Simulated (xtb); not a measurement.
# C2H7OSi (SMILES [CH2]CO[SiH3]) at GFN2-xTB

Aim: an optimisation with harmonic vibrations of C2H7OSi. 

The results are computed with xtb 6.7.1.

11 further runs of the same task are left out: 11 set aside as unsound or not needed.

**1. Starting point**

C2H7OSi has 11 atoms, charge 0, and is taken as a doublet. SMILES: `[CH2]CO[SiH3]`. Geometry: relaxed at GFN2-xTB. This is one conformer, not always the lowest. The run starts from this shape.

Bond lengths: C1–C2 1.468 Å, C2–O3 1.393 Å, O3–Si4 1.618 Å, C1–H5 1.070 Å, C1–H6 1.071 Å, C2–H7 1.108 Å, C2–H8 1.108 Å, Si4–H9 1.452 Å, Si4–H10 1.467 Å, Si4–H11 1.467 Å. Some angles: C1–C2–O3 111.5°, C2–O3–Si4 129.8°, C1–C2–H7 110.5°, C1–C2–H8 110.5°, O3–C2–H7 109.8°, O3–C2–H8 109.3°, C2–C1–H5 119.8°, C2–C1–H6 119.7°, O3–Si4–H9 99.3°, O3–Si4–H10 111.0°.

**2. An optimisation with harmonic vibrations at GFN2-xTB**

Contents of geom.xyz:

```xyz
11

C     -1.56029     1.29326     0.40517
C     -0.85649     0.04520     0.08521
O      0.52560     0.20633     0.15494
Si     1.71016    -0.79864    -0.29769
H     -1.00056     2.17757     0.62555
H     -2.63059     1.31198     0.41426
H     -1.14162    -0.31292    -0.92351
H     -1.16561    -0.76319     0.77640
H      2.85764     0.01796     0.05469
H      1.61858    -1.10866    -1.72889
H      1.64320    -2.06888     0.43386
```

Started as:

```
xtb geom.xyz --gfn 2 --chrg 0 --uhf 1 --ohess vtight --parallel 1 > xtb.out 2> xtb.err
```

The log of the run:

```text
* xtb version 6.7.1
[...]
          :  # basis functions                  29          :
[...]
          :  # electrons                        25          :
[...]
          :  Hamiltonian                  GFN2-xTB          :
[...]
          :  net charge                          0          :
          :  unpaired electrons                  1          :
[...]
   *** convergence criteria satisfied after 12 iterations ***
[...]
   *** GEOMETRY OPTIMIZATION CONVERGED AFTER 22 ITERATIONS ***
[...]
   *** convergence criteria satisfied after 3 iterations ***
[...]
         ::                     SUMMARY                     ::
         :::::::::::::::::::::::::::::::::::::::::::::::::::::
         :: total energy             -13.605800455513 Eh    ::
         :: gradient norm              0.000052423463 Eh/a0 ::
         :: HOMO-LUMO gap              3.960314874605 eV    ::
         ::.................................................::
         :: SCC energy               -13.745081554242 Eh    ::
         :: -> isotropic ES            0.032138151215 Eh    ::
         :: -> anisotropic ES          0.004383117667 Eh    ::
         :: -> anisotropic XC          0.003495533927 Eh    ::
         :: -> dispersion             -0.005440078953 Eh    ::
         :: repulsion energy           0.139281098730 Eh    ::
         :: add. restraining           0.000000000000 Eh    ::
         :: total charge               0.000000000000 e     ::
         :::::::::::::::::::::::::::::::::::::::::::::::::::::
[...]
        13        1.0000           -0.3172893              -8.6339 (HOMO)
        14                         -0.1717504              -4.6736 (LUMO)
[...]
     #   Z          covCN         q      C6AA      α(0)
     1   6 C        2.833    -0.127    31.223     9.157
     2   6 C        3.732     0.104    18.958     6.215
     3   8 O        1.622    -0.368    20.249     6.074
     4  14 Si       3.584     0.497    98.432    19.071
     5   1 H        0.927     0.063     2.165     2.301
     6   1 H        0.926     0.045     2.385     2.415
     7   1 H        0.922     0.037     2.495     2.470
     8   1 H        0.922     0.037     2.485     2.465
     9   1 H        0.921    -0.088     5.164     3.554
    10   1 H        0.917    -0.100     5.562     3.689
    11   1 H        0.917    -0.100     5.557     3.687
[...]
molecular dipole:
                 x           y           z       tot (Debye)
 q only:       -0.148      -0.312      -0.115
   full:       -0.386      -0.319      -0.115       1.306
molecular quadrupole (traceless):
[...]
          | TOTAL ENERGY              -13.605800455513 Eh   |
          | TOTAL ENTHALPY            -13.520874835744 Eh   |
          | TOTAL FREE ENERGY         -13.558961744582 Eh   |
          | GRADIENT NORM               0.000052412530 Eh/α |
[...]
```

Standard error:

```text
normal termination of xtb
```

It also wrote vibspectrum:

```text
$vibrational spectrum
#  mode     symmetry     wave number   IR intensity    selection rules
#                         cm**(-1)      (km*mol⁻¹)        IR
     1                      -0.00         0.00000          -
     2                      -0.00         0.00000          -
     3                      -0.00         0.00000          -
     4                       0.00         0.00000          -
     5                       0.00         0.00000          -
     6                       0.00         0.00000          -
     7        a             42.74         0.19635         YES
     8        a            125.44         0.94793         YES
     9        a            160.28         3.03992         YES
    10        a            174.22         2.77816         YES
    11        a            374.12         0.15440         YES
    12        a            386.71        54.87823         YES
    13        a            601.36        73.65269         YES
    14        a            622.60        60.35520         YES
    15        a            744.48       229.69536         YES
    16        a            755.55        41.49404         YES
    17        a            804.84       283.01074         YES
    18        a            842.06       283.33687         YES
    19        a            896.44         0.58949         YES
    20        a            971.98        77.59547         YES
    21        a           1109.59        88.55691         YES
    22        a           1177.01         4.25674         YES
    23        a           1186.09       159.35164         YES
    24        a           1319.54         7.86048         YES
    25        a           1362.81         1.98168         YES
    26        a           1440.35         5.78492         YES
    27        a           2203.56       414.59574         YES
    28        a           2238.62       197.80134         YES
    29        a           2362.81       251.57955         YES
    30        a           2710.77        44.16234         YES
    31        a           2780.82        51.31117         YES
    32        a           3152.25        10.66252         YES
    33        a           3210.05        17.83672         YES
$end
```

It also wrote xtbopt.xyz:

```text
11
 energy: -13.605800455513 gnorm: 0.000052423463 xtb: 6.7.1
C           -1.56277271666082        1.28130053094900        0.44720257912498
C           -0.85474868152957        0.06270305976740        0.03648385758246
O            0.52700574465147        0.22991018456897        0.09921088334572
Si           1.71055960957200       -0.80271069136085       -0.29008810554614
H           -1.00553274809685        2.14602793700924        0.74092903922584
H           -2.63344533399921        1.29762596241995        0.45088711030178
H           -1.14717024128839       -0.22832384911096       -0.99149333969203
H           -1.15235644948849       -0.79290824027794        0.67397689258208
H            2.85882129769613        0.03004032625328        0.01888427359008
H            1.62626019361408       -1.19662362530515       -1.70103502642071
H            1.63339932554723       -2.02703159503517        0.51503183581868
```

Run time: 0.36 s. Hardware: 1 thread of Intel Xeon 6975P-C (Granite Rapids), shared host.

**3. What came out**

Level: GFN2-xTB.

| quantity | value |
| --- | --- |
| total energy at the end | -13.60580 Eh |
| dipole moment | 1.31 D |
| HOMO energy (partly filled) | -8.63 eV |
| LUMO energy | -4.67 eV |
| dispersion energy | -14.28 kJ/mol |
| mean polarisability (D4 model) | 61.1 bohr³ |
| lowest harmonic wavenumber | 43 cm⁻¹ |
| highest harmonic wavenumber | 3210 cm⁻¹ |
| zero-point energy | 201.9 kJ/mol |

At the final geometry: Bond lengths: C1–C2 1.468 Å, C2–O3 1.393 Å, O3–Si4 1.618 Å, C1–H5 1.070 Å, C1–H6 1.071 Å, C2–H7 1.108 Å, C2–H8 1.108 Å, Si4–H9 1.452 Å, Si4–H10 1.467 Å, Si4–H11 1.467 Å. Some angles: C1–C2–O3 111.5°, C2–O3–Si4 129.6°, C1–C2–H7 110.5°, C1–C2–H8 110.5°, O3–C2–H7 109.6°, O3–C2–H8 109.5°, C2–C1–H5 119.8°, C2–C1–H6 119.7°, O3–Si4–H9 99.3°, O3–Si4–H10 111.1°. All 27 modes are real, so the shape is a minimum at this level. Mulliken charges run from -0.37 on O3 to +0.50 on Si4.
